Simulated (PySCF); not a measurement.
# C₃H₇BO: core binding energies at several levels of theory, part 2 of 3

PySCF 2.14.0. Atoms count from 0.

## Step 6: Core holes by ΔSCF: PBE, X2C

The job: settings as JSON, then the geometry in Å.

```
{"job": {"kind": "xps", "xc": "PBE"}, "charge": 0, "multiplicity": 1}
C      2.575821    -0.025413     0.155994
C      1.389893    -0.650996     0.196227
B      0.057796     0.139721     0.113539
O     -1.111854    -0.528633     0.152234
C     -2.360158     0.105622     0.073942
H      2.634061     1.065607     0.065926
H      3.532034    -0.557842     0.209346
H      1.374000    -1.744820     0.286077
H      0.053402     1.354396     0.012116
H     -2.910280    -0.272705    -0.801920
H     -2.948397    -0.128979     0.974824
H     -2.257440     1.200149    -0.012748
```

Level: delta-SCF UKS PBE, pcX-2 on the ionised atom, pcseg-1 elsewhere, spin-free X2C.

Standard output:

```text
ground state, core basis on atom 0 (C), 136 functions
  cycle   1  E = -218.31463268  |g| = 6.32e-01
  cycle   2  E = -218.00486949  |g| = 1.35e+00
  cycle   3  E = -218.38979552  |g| = 2.69e-01
  cycle   4  E = -218.40728658  |g| = 6.16e-02
  cycle   5  E = -218.40771279  |g| = 4.61e-02
  cycle   6  E = -218.40827309  |g| = 1.25e-02
  cycle   7  E = -218.40831439  |g| = 2.56e-03
  cycle   8  E = -218.40831649  |g| = 3.15e-04
  E(ground) = -218.40821660 Eh
hole in C 1s of atom 0
  cycle   1  E = -207.19336347  |g| = 1.52e+00
  cycle   2  E = -205.11370400  |g| = 2.33e+00
  cycle   3  E = -207.45440648  |g| = 7.89e-01
  cycle   4  E = -207.62064761  |g| = 5.94e-01
  cycle   5  E = -207.75340106  |g| = 1.62e-01
  cycle   6  E = -207.76356029  |g| = 5.79e-02
  cycle   7  E = -207.76483640  |g| = 2.10e-02
  cycle   8  E = -207.76507046  |g| = 5.49e-03
  cycle   9  E = -207.76508723  |g| = 1.85e-03
  cycle  10  E = -207.76508983  |g| = 7.65e-04
  cycle  11  E = -207.76509045  |g| = 3.50e-04
  E(ion) = -207.76497303 Eh   <S^2> = 0.7740   hole on atom = 1.000   binding energy = 289.617 eV
ground state, core basis on atom 1 (C), 136 functions
  cycle   1  E = -218.40815166  |g| = 7.32e-02
  cycle   2  E = -218.40763002  |g| = 4.73e-02
  cycle   3  E = -218.40686711  |g| = 6.98e-02
  cycle   4  E = -218.40823123  |g| = 6.95e-03
  cycle   5  E = -218.40824368  |g| = 1.38e-03
  cycle   6  E = -218.40824416  |g| = 2.84e-04
  E(ground) = -218.40811154 Eh
hole in C 1s of atom 1
  cycle   1  E = -207.21667843  |g| = 1.52e+00
  cycle   2  E = -204.83279420  |g| = 2.39e+00
  cycle   3  E = -207.37593293  |g| = 8.45e-01
  cycle   4  E = -207.64368237  |g| = 5.61e-01
  cycle   5  E = -207.76483489  |g| = 1.86e-01
  cycle   6  E = -207.77838911  |g| = 6.72e-02
  cycle   7  E = -207.78008739  |g| = 2.36e-02
  cycle   8  E = -207.78040529  |g| = 6.99e-03
  cycle   9  E = -207.78042857  |g| = 2.64e-03
  cycle  10  E = -207.78043443  |g| = 9.87e-04
  cycle  11  E = -207.78043579  |g| = 5.39e-04
  cycle  12  E = -207.78043672  |g| = 6.63e-05
  E(ion) = -207.78030916 Eh   <S^2> = 0.7729   hole on atom = 1.000   binding energy = 289.197 eV
ground state, core basis on atom 2 (B), 136 functions
  cycle   1  E = -218.40366173  |g| = 5.69e-02
  cycle   2  E = -218.40360954  |g| = 2.19e-02
  cycle   3  E = -218.40352164  |g| = 2.90e-02
  cycle   4  E = -218.40369902  |g| = 9.93e-03
  cycle   5  E = -218.40372615  |g| = 9.33e-04
  cycle   6  E = -218.40372675  |g| = 3.23e-04
  E(ground) = -218.40375484 Eh
hole in B 1s of atom 2
  cycle   1  E = -210.81540756  |g| = 1.18e+00
  cycle   2  E = -209.40956276  |g| = 1.90e+00
  cycle   3  E = -211.05809920  |g| = 5.34e-01
  cycle   4  E = -211.07528939  |g| = 5.35e-01
  cycle   5  E = -211.21822422  |g| = 1.82e-01
  cycle   6  E = -211.23117014  |g| = 5.26e-02
  cycle   7  E = -211.23228934  |g| = 2.09e-02
  cycle   8  E = -211.23253464  |g| = 6.20e-03
  cycle   9  E = -211.23255398  |g| = 2.10e-03
  cycle  10  E = -211.23255676  |g| = 6.66e-04
  cycle  11  E = -211.23255678  |g| = 2.94e-04
  E(ion) = -211.23259898 Eh   <S^2> = 0.7751   hole on atom = 1.000   binding energy = 195.137 eV
ground state, core basis on atom 3 (O), 136 functions
  cycle   1  E = -218.43531709  |g| = 1.15e-01
  cycle   2  E = -218.43430550  |g| = 8.08e-02
  cycle   3  E = -218.43362258  |g| = 1.00e-01
  cycle   4  E = -218.43550506  |g| = 1.14e-02
  cycle   5  E = -218.43553647  |g| = 3.18e-03
  cycle   6  E = -218.43553893  |g| = 4.24e-04
  E(ground) = -218.43535205 Eh
hole in O 1s of atom 3
  cycle   1  E = -197.84745577  |g| = 2.25e+00
  cycle   2  E = -196.74622185  |g| = 2.58e+00
  cycle   3  E = -198.45843184  |g| = 6.38e-01
  cycle   4  E = -198.44430310  |g| = 5.77e-01
  cycle   5  E = -198.66763948  |g| = 1.15e-01
  cycle   6  E = -198.67463661  |g| = 4.01e-02
  cycle   7  E = -198.67538571  |g| = 1.63e-02
  cycle   8  E = -198.67551623  |g| = 2.72e-03
  cycle   9  E = -198.67552073  |g| = 6.42e-04
  cycle  10  E = -198.67552151  |g| = 1.30e-04
  E(ion) = -198.67524171 Eh   <S^2> = 0.7565   hole on atom = 1.000   binding energy = 537.700 eV
ground state, core basis on atom 4 (C), 136 functions
  cycle   1  E = -218.40781552  |g| = 9.46e-02
  cycle   2  E = -218.40476282  |g| = 1.42e-01
  cycle   3  E = -218.40817187  |g| = 4.18e-02
  cycle   4  E = -218.40843416  |g| = 1.77e-02
  cycle   5  E = -218.40852031  |g| = 4.05e-03
  cycle   6  E = -218.40852443  |g| = 5.37e-04
  cycle   7  E = -218.40852454  |g| = 7.93e-05
  E(ground) = -218.40834512 Eh
hole in C 1s of atom 4
  cycle   1  E = -207.14988801  |g| = 1.51e+00
  cycle   2  E = -203.96106083  |g| = 2.65e+00
  cycle   3  E = -206.69036300  |g| = 1.41e+00
  cycle   4  E = -207.59181066  |g| = 5.14e-01
  cycle   5  E = -207.65972657  |g| = 2.77e-01
  cycle   6  E = -207.68301281  |g| = 1.43e-01
  cycle   7  E = -207.69379468  |g| = 4.13e-02
  cycle   8  E = -207.69475629  |g| = 6.28e-03
  cycle   9  E = -207.69477432  |g| = 2.60e-03
  cycle  10  E = -207.69477831  |g| = 4.44e-04
  E(ion) = -207.69451361 Eh   <S^2> = 0.7621   hole on atom = 1.000   binding energy = 291.538 eV
```

Wall time 17 s (1 thread of Arm Neoverse V1, shared host); peak memory 0.5 GiB.

Binding energies by hole, beside the orbital energy of the ground state; the difference holds orbital relaxation and, for a density functional, its self-interaction error:

| hole | stands for | environment | ΔSCF (eV) | −ε (eV) | ⟨S²⟩ |
| --- | --- | --- | --- | --- | --- |
| C1s on C0 | C0 | terminal =CH2 carbon | 289.62 | 269.3 | 0.774 |
| C1s on C1 | C1 | alkene CH | 289.20 | 268.6 | 0.773 |
| B1s on B2 | B2 | boron bonded to C, O, H | 195.14 | 177.1 | 0.775 |
| O1s on O3 | O3 | oxygen bonded to C, B | 537.70 | 511.2 | 0.757 |
| C1s on C4 | C4 | methyl carbon bonded to O | 291.54 | 270.5 | 0.762 |

## Step 7: Core-electron binding energies: HF, X2C

Same as in step 6 but for these lines:

```diff
@@ -1,2 +1,2 @@
-{"job": {"kind": "xps", "xc": "PBE"}, "charge": 0, "multiplicity": 1}
+{"job": {"kind": "xps", "xc": "HF"}, "charge": 0, "multiplicity": 1}
 C      2.575821    -0.025413     0.155994
```

Method: delta-SCF UKS HF, pcX-2 on the ionised atom, pcseg-1 elsewhere, spin-free X2C.

Standard output:

```text
ground state, core basis on atom 0 (C), 136 functions
  cycle   1  E = -217.23233353  |g| = 5.22e-01
  cycle   2  E = -217.29684712  |g| = 2.65e-01
  cycle   3  E = -217.31053001  |g| = 7.23e-02
  cycle   4  E = -217.31196327  |g| = 1.27e-02
  cycle   5  E = -217.31201332  |g| = 2.68e-03
  cycle   6  E = -217.31201681  |g| = 7.03e-04
  cycle   7  E = -217.31201721  |g| = 3.46e-04
  E(ground) = -217.31201721 Eh
hole in C 1s of atom 0
  cycle   1  E = -206.06536660  |g| = 1.49e+00
  cycle   2  E = -206.37839223  |g| = 8.77e-01
  cycle   3  E = -206.63169814  |g| = 1.25e-01
  cycle   4  E = -206.64018163  |g| = 3.87e-02
  cycle   5  E = -206.64160884  |g| = 2.32e-02
  cycle   6  E = -206.64323137  |g| = 1.63e-02
  cycle   7  E = -206.64425922  |g| = 1.35e-02
  cycle   8  E = -206.64519760  |g| = 1.09e-02
  cycle   9  E = -206.64631853  |g| = 4.84e-03
  cycle  10  E = -206.64648227  |g| = 1.45e-03
  cycle  11  E = -206.64648846  |g| = 5.82e-04
  cycle  12  E = -206.64648935  |g| = 2.52e-04
  E(ion) = -206.64648935 Eh   <S^2> = 0.9820   hole on atom = 1.000   binding energy = 290.224 eV
ground state, core basis on atom 1 (C), 136 functions
  cycle   1  E = -217.31256572  |g| = 2.49e-02
  cycle   2  E = -217.31261866  |g| = 4.37e-03
  cycle   3  E = -217.31262315  |g| = 2.68e-03
  cycle   4  E = -217.31262484  |g| = 3.85e-04
  E(ground) = -217.31262484 Eh
hole in C 1s of atom 1
  cycle   1  E = -206.10198414  |g| = 1.49e+00
  cycle   2  E = -206.42167676  |g| = 8.50e-01
  cycle   3  E = -206.65981251  |g| = 1.27e-01
  cycle   4  E = -206.66741778  |g| = 3.44e-02
  cycle   5  E = -206.66848155  |g| = 2.04e-02
  cycle   6  E = -206.66961959  |g| = 1.48e-02
  cycle   7  E = -206.67040641  |g| = 1.17e-02
  cycle   8  E = -206.67120445  |g| = 8.97e-03
  cycle   9  E = -206.67191563  |g| = 3.91e-03
  cycle  10  E = -206.67204140  |g| = 1.16e-03
  cycle  11  E = -206.67204511  |g| = 4.45e-04
  E(ion) = -206.67204511 Eh   <S^2> = 0.9274   hole on atom = 1.000   binding energy = 289.545 eV
ground state, core basis on atom 2 (B), 136 functions
  cycle   1  E = -217.30769217  |g| = 2.75e-02
  cycle   2  E = -217.30780840  |g| = 5.19e-03
  cycle   3  E = -217.30781545  |g| = 2.20e-03
  cycle   4  E = -217.30781667  |g| = 4.58e-04
  E(ground) = -217.30781667 Eh
hole in B 1s of atom 2
  cycle   1  E = -209.69569106  |g| = 1.15e+00
  cycle   2  E = -209.96129392  |g| = 5.37e-01
  cycle   3  E = -210.08023090  |g| = 1.46e-01
  cycle   4  E = -210.08991565  |g| = 3.27e-02
  cycle   5  E = -210.09065483  |g| = 1.49e-02
  cycle   6  E = -210.09100212  |g| = 9.66e-03
  cycle   7  E = -210.09120481  |g| = 5.54e-03
  cycle   8  E = -210.09131917  |g| = 3.49e-03
  cycle   9  E = -210.09137005  |g| = 2.20e-03
  cycle  10  E = -210.09139575  |g| = 1.25e-03
  cycle  11  E = -210.09140436  |g| = 5.91e-04
  cycle  12  E = -210.09140576  |g| = 2.87e-04
  E(ion) = -210.09140576 Eh   <S^2> = 0.7946   hole on atom = 1.000   binding energy = 196.369 eV
ground state, core basis on atom 3 (O), 136 functions
  cycle   1  E = -217.34425862  |g| = 3.53e-02
  cycle   2  E = -217.34436108  |g| = 6.79e-03
  cycle   3  E = -217.34436754  |g| = 4.17e-03
  cycle   4  E = -217.34437030  |g| = 3.68e-04
  E(ground) = -217.34437030 Eh
hole in O 1s of atom 3
  cycle   1  E = -196.76409670  |g| = 2.21e+00
  cycle   2  E = -197.29168471  |g| = 1.16e+00
  cycle   3  E = -197.58004031  |g| = 1.04e-01
  cycle   4  E = -197.58347496  |g| = 2.22e-02
  cycle   5  E = -197.58386944  |g| = 1.12e-02
  cycle   6  E = -197.58401141  |g| = 4.42e-03
  cycle   7  E = -197.58403312  |g| = 1.46e-03
  cycle   8  E = -197.58403565  |g| = 6.31e-04
  cycle   9  E = -197.58403654  |g| = 4.06e-04
  E(ion) = -197.58403654 Eh   <S^2> = 0.7681   hole on atom = 1.000   binding energy = 537.706 eV
ground state, core basis on atom 4 (C), 136 functions
  cycle   1  E = -217.31232648  |g| = 4.37e-02
  cycle   2  E = -217.31249770  |g| = 2.63e-02
  cycle   3  E = -217.31261686  |g| = 2.82e-03
  cycle   4  E = -217.31261877  |g| = 4.69e-04
  E(ground) = -217.31261877 Eh
hole in C 1s of atom 4
  cycle   1  E = -206.02534145  |g| = 1.48e+00
  cycle   2  E = -206.38410959  |g| = 7.46e-01
  cycle   3  E = -206.55889315  |g| = 1.18e-01
  cycle   4  E = -206.56441811  |g| = 3.61e-02
  cycle   5  E = -206.56523489  |g| = 1.87e-02
  cycle   6  E = -206.56583008  |g| = 1.10e-02
  cycle   7  E = -206.56617387  |g| = 4.19e-03
  cycle   8  E = -206.56622234  |g| = 1.64e-03
  cycle   9  E = -206.56622823  |g| = 7.98e-04
  cycle  10  E = -206.56622963  |g| = 3.93e-04
  E(ion) = -206.56622963 Eh   <S^2> = 0.7947   hole on atom = 1.000   binding energy = 292.424 eV
```

Run time: 16 s. Hardware: 1 thread of Arm Neoverse V1, shared host; peak memory 0.5 GiB.

Binding energies by hole, beside the orbital energy of the ground state; the difference holds orbital relaxation and, for a density functional, its self-interaction error:

| hole | stands for | environment | ΔSCF (eV) | −ε (eV) | ⟨S²⟩ |
| --- | --- | --- | --- | --- | --- |
| C1s on C0 | C0 | terminal =CH2 carbon | 290.22 (doubtful) | 306.0 | 0.982 |
| C1s on C1 | C1 | alkene CH | 289.54 (doubtful) | 305.1 | 0.927 |
| B1s on B2 | B2 | boron bonded to C, O, H | 196.37 | 207.1 | 0.795 |
| O1s on O3 | O3 | oxygen bonded to C, B | 537.71 | 560.0 | 0.768 |
| C1s on C4 | C4 | methyl carbon bonded to O | 292.42 | 307.2 | 0.795 |

Doubtful: the ion did not converge, its hole moved, or its ⟨S²⟩ is well above 0.75.

## Step 8: X-ray photoelectron lines: SCAN, X2C

Same as in step 7 but for these lines:

```diff
@@ -1,2 +1,2 @@
-{"job": {"kind": "xps", "xc": "HF"}, "charge": 0, "multiplicity": 1}
+{"job": {"kind": "xps", "basis": "pcX-1"}, "charge": 0, "multiplicity": 1}
 C      2.575821    -0.025413     0.155994
```

With the program's defaults for keys left out, this is: delta-SCF UKS SCAN, pcX-1 on the ionised atom, pcseg-1 elsewhere, spin-free X2C.

Standard output:

```text
ground state, core basis on atom 0 (C), 115 functions
  cycle   1  E = -218.48583155  |g| = 5.94e-01
  cycle   2  E = -218.30671177  |g| = 1.10e+00
  cycle   3  E = -218.55436211  |g| = 2.14e-01
  cycle   4  E = -218.56539014  |g| = 3.90e-02
  cycle   5  E = -218.56561900  |g| = 2.56e-02
  cycle   6  E = -218.56577981  |g| = 9.43e-03
  cycle   7  E = -218.56580439  |g| = 1.73e-03
  cycle   8  E = -218.56580548  |g| = 3.97e-04
  E(ground) = -218.57564144 Eh
hole in C 1s of atom 0
  cycle   1  E = -207.31631581  |g| = 1.50e+00
  cycle   2  E = -205.72285192  |g| = 2.08e+00
  cycle   3  E = -207.62733119  |g| = 7.33e-01
  cycle   4  E = -207.81045961  |g| = 4.50e-01
  cycle   5  E = -207.88431093  |g| = 1.39e-01
  cycle   6  E = -207.89198513  |g| = 3.70e-02
  cycle   7  E = -207.89259988  |g| = 1.13e-02
  cycle   8  E = -207.89268146  |g| = 5.56e-03
  cycle   9  E = -207.89271449  |g| = 2.82e-03
  cycle  10  E = -207.89272512  |g| = 1.65e-03
  cycle  11  E = -207.89273056  |g| = 7.48e-04
  cycle  12  E = -207.89273119  |g| = 3.19e-04
  E(ion) = -207.90160767 Eh   <S^2> = 0.7958   hole on atom = 1.000   binding energy = 290.455 eV
ground state, core basis on atom 1 (C), 115 functions
  cycle   1  E = -218.56496516  |g| = 5.87e-02
  cycle   2  E = -218.56166084  |g| = 1.22e-01
  cycle   3  E = -218.56579727  |g| = 8.62e-03
  cycle   4  E = -218.56581324  |g| = 6.02e-03
  cycle   5  E = -218.56581937  |g| = 1.97e-03
  cycle   6  E = -218.56581999  |g| = 3.46e-04
  E(ground) = -218.57596896 Eh
hole in C 1s of atom 1
  cycle   1  E = -207.34319449  |g| = 1.50e+00
  cycle   2  E = -206.47529709  |g| = 1.88e+00
  cycle   3  E = -207.80709820  |g| = 4.74e-01
  cycle   4  E = -207.83103959  |g| = 4.37e-01
  cycle   5  E = -207.90478738  |g| = 1.11e-01
  cycle   6  E = -207.90961490  |g| = 4.10e-02
  cycle   7  E = -207.91056167  |g| = 1.00e-02
  cycle   8  E = -207.91063995  |g| = 5.78e-03
  cycle   9  E = -207.91068545  |g| = 2.82e-03
  cycle  10  E = -207.91070905  |g| = 1.61e-03
  cycle  11  E = -207.91071541  |g| = 7.60e-04
  cycle  12  E = -207.91071665  |g| = 2.23e-04
  E(ion) = -207.91961961 Eh   <S^2> = 0.7952   hole on atom = 1.000   binding energy = 289.974 eV
ground state, core basis on atom 2 (B), 115 functions
  cycle   1  E = -218.56423427  |g| = 3.71e-02
  cycle   2  E = -218.56347511  |g| = 6.09e-02
  cycle   3  E = -218.56447362  |g| = 1.11e-02
  cycle   4  E = -218.56450357  |g| = 5.44e-03
  cycle   5  E = -218.56451144  |g| = 1.60e-03
  cycle   6  E = -218.56451274  |g| = 3.05e-04
  E(ground) = -218.57551529 Eh
hole in B 1s of atom 2
  cycle   1  E = -210.95698823  |g| = 1.17e+00
  cycle   2  E = -209.86679984  |g| = 1.69e+00
  cycle   3  E = -211.19527915  |g| = 5.13e-01
  cycle   4  E = -211.26491849  |g| = 4.23e-01
  cycle   5  E = -211.35140446  |g| = 1.50e-01
  cycle   6  E = -211.36067848  |g| = 3.60e-02
  cycle   7  E = -211.36125509  |g| = 1.70e-02
  cycle   8  E = -211.36143308  |g| = 8.47e-03
  cycle   9  E = -211.36149209  |g| = 4.21e-03
  cycle  10  E = -211.36151402  |g| = 2.41e-03
  cycle  11  E = -211.36152358  |g| = 8.63e-04
  cycle  12  E = -211.36152499  |g| = 3.99e-04
  E(ion) = -211.37231331 Eh   <S^2> = 0.7997   hole on atom = 1.000   binding energy = 196.009 eV
ground state, core basis on atom 3 (O), 115 functions
  cycle   1  E = -218.56760750  |g| = 2.67e-02
  cycle   2  E = -218.56744230  |g| = 3.39e-02
  cycle   3  E = -218.56763478  |g| = 1.27e-02
  cycle   4  E = -218.56766502  |g| = 2.83e-03
  cycle   5  E = -218.56766811  |g| = 9.12e-04
  cycle   6  E = -218.56766773  |g| = 1.46e-04
  E(ground) = -218.57489172 Eh
hole in O 1s of atom 3
  cycle   1  E = -197.95156814  |g| = 2.22e+00
  cycle   2  E = -197.30195764  |g| = 2.24e+00
  cycle   3  E = -198.61225476  |g| = 5.62e-01
  cycle   4  E = -198.62755713  |g| = 4.51e-01
  cycle   5  E = -198.76482688  |g| = 8.11e-02
  cycle   6  E = -198.76866396  |g| = 3.00e-02
  cycle   7  E = -198.76911402  |g| = 9.57e-03
  cycle   8  E = -198.76916351  |g| = 2.75e-03
  cycle   9  E = -198.76916761  |g| = 7.25e-04
  cycle  10  E = -198.76916790  |g| = 2.52e-04
  E(ion) = -198.77782773 Eh   <S^2> = 0.7613   hole on atom = 1.000   binding energy = 538.706 eV
ground state, core basis on atom 4 (C), 115 functions
  cycle   1  E = -218.56475620  |g| = 3.73e-02
  cycle   2  E = -218.56431353  |g| = 5.65e-02
  cycle   3  E = -218.56501840  |g| = 1.03e-02
  cycle   4  E = -218.56503307  |g| = 5.42e-03
  cycle   5  E = -218.56503853  |g| = 1.06e-03
  cycle   6  E = -218.56503888  |g| = 3.41e-04
  E(ground) = -218.57444027 Eh
hole in C 1s of atom 4
  cycle   1  E = -207.27092936  |g| = 1.49e+00
  cycle   2  E = -204.54286886  |g| = 2.40e+00
  cycle   3  E = -206.93624169  |g| = 1.32e+00
  cycle   4  E = -207.73578298  |g| = 4.49e-01
  cycle   5  E = -207.79624010  |g| = 2.17e-01
  cycle   6  E = -207.81249090  |g| = 9.06e-02
  cycle   7  E = -207.81650088  |g| = 3.26e-02
  cycle   8  E = -207.81710927  |g| = 9.98e-03
  cycle   9  E = -207.81717345  |g| = 2.63e-03
  cycle  10  E = -207.81717942  |g| = 1.46e-03
  cycle  11  E = -207.81718186  |g| = 4.87e-04
  E(ion) = -207.82586106 Eh   <S^2> = 0.7718   hole on atom = 1.000   binding energy = 292.484 eV
```

Wall time 23 s (1 thread of Arm Neoverse V1, shared host); peak memory 0.5 GiB.

The holes in one table. −ε is the ground-state orbital energy:

| hole | stands for | environment | ΔSCF (eV) | −ε (eV) | ⟨S²⟩ |
| --- | --- | --- | --- | --- | --- |
| C1s on C0 | C0 | terminal =CH2 carbon | 290.46 | 273.7 | 0.796 |
| C1s on C1 | C1 | alkene CH | 289.97 | 273.0 | 0.795 |
| B1s on B2 | B2 | boron bonded to C, O, H | 196.01 | 180.1 | 0.800 |
| O1s on O3 | O3 | oxygen bonded to C, B | 538.71 | 516.9 | 0.761 |
| C1s on C4 | C4 | methyl carbon bonded to O | 292.48 | 275.0 | 0.772 |

(Continued in part 3 of 3.)
